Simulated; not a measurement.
**F: one candidate structure**

Program: an electronic-structure code. Level of theory: DFT PBEsol, scalar-relativistic, plane waves, PAW. These are calculated values, not measurements.

## Step 1: Starting point

Symmetry: Fm-3m, No. 225, cubic system. Conventional cell: a = 4.146 Å, b = 4.146 Å, c = 4.146 Å, α = 90.00°, β = 90.00°, γ = 90.00°. F (site symmetry m-3m) is surrounded by 12 F at 2.93 Å.

Structure file:

```
CELL_PARAMETERS angstrom
0.00000 2.07279 2.07279
2.07279 0.00000 2.07279
2.07279 2.07279 0.00000
ATOMIC_POSITIONS crystal
F 0.00000 0.00000 0.00000
```

This is candidate A: fcc type (Fm-3m, No. 225).

(A quick probe on a coarse mesh, which set the mesh and smearing, is not shown.)

## Step 3: Rough relaxation on the coarse mesh (candidate A)

Input file input.yaml:

```yaml
crystal:
  lattice:
    - [0.0, 2.0727924182, 2.0727924182]
    - [2.0727924182, 0.0, 2.0727924182]
    - [2.0727924182, 2.0727924182, 0.0]
  atoms:
    - { symbol: F, position: [0.0, 0.0, 0.0] }
basis:
  ecutwfc: 420
kpoints:
  mp_grid: { grid: [8, 8, 8] }
hamiltonian:
  xc: pbesol
scf:
  occupations: { method: gaussian, width: 0.1 }
  lower_state_search: "off"
output:
  forces: true
  stress: true
  eigenvalues: true
relax:
  adjacent_minimum: "off"
  f_tol: 0.04
  max_steps: 70
  cell: { stress_tol: 0.4 }
```

**Question.** How long does this run take on 1 thread of an x86-64 CPU, shared host, and how much memory does it need?

About 2 s, with a peak of 0.28 GiB.
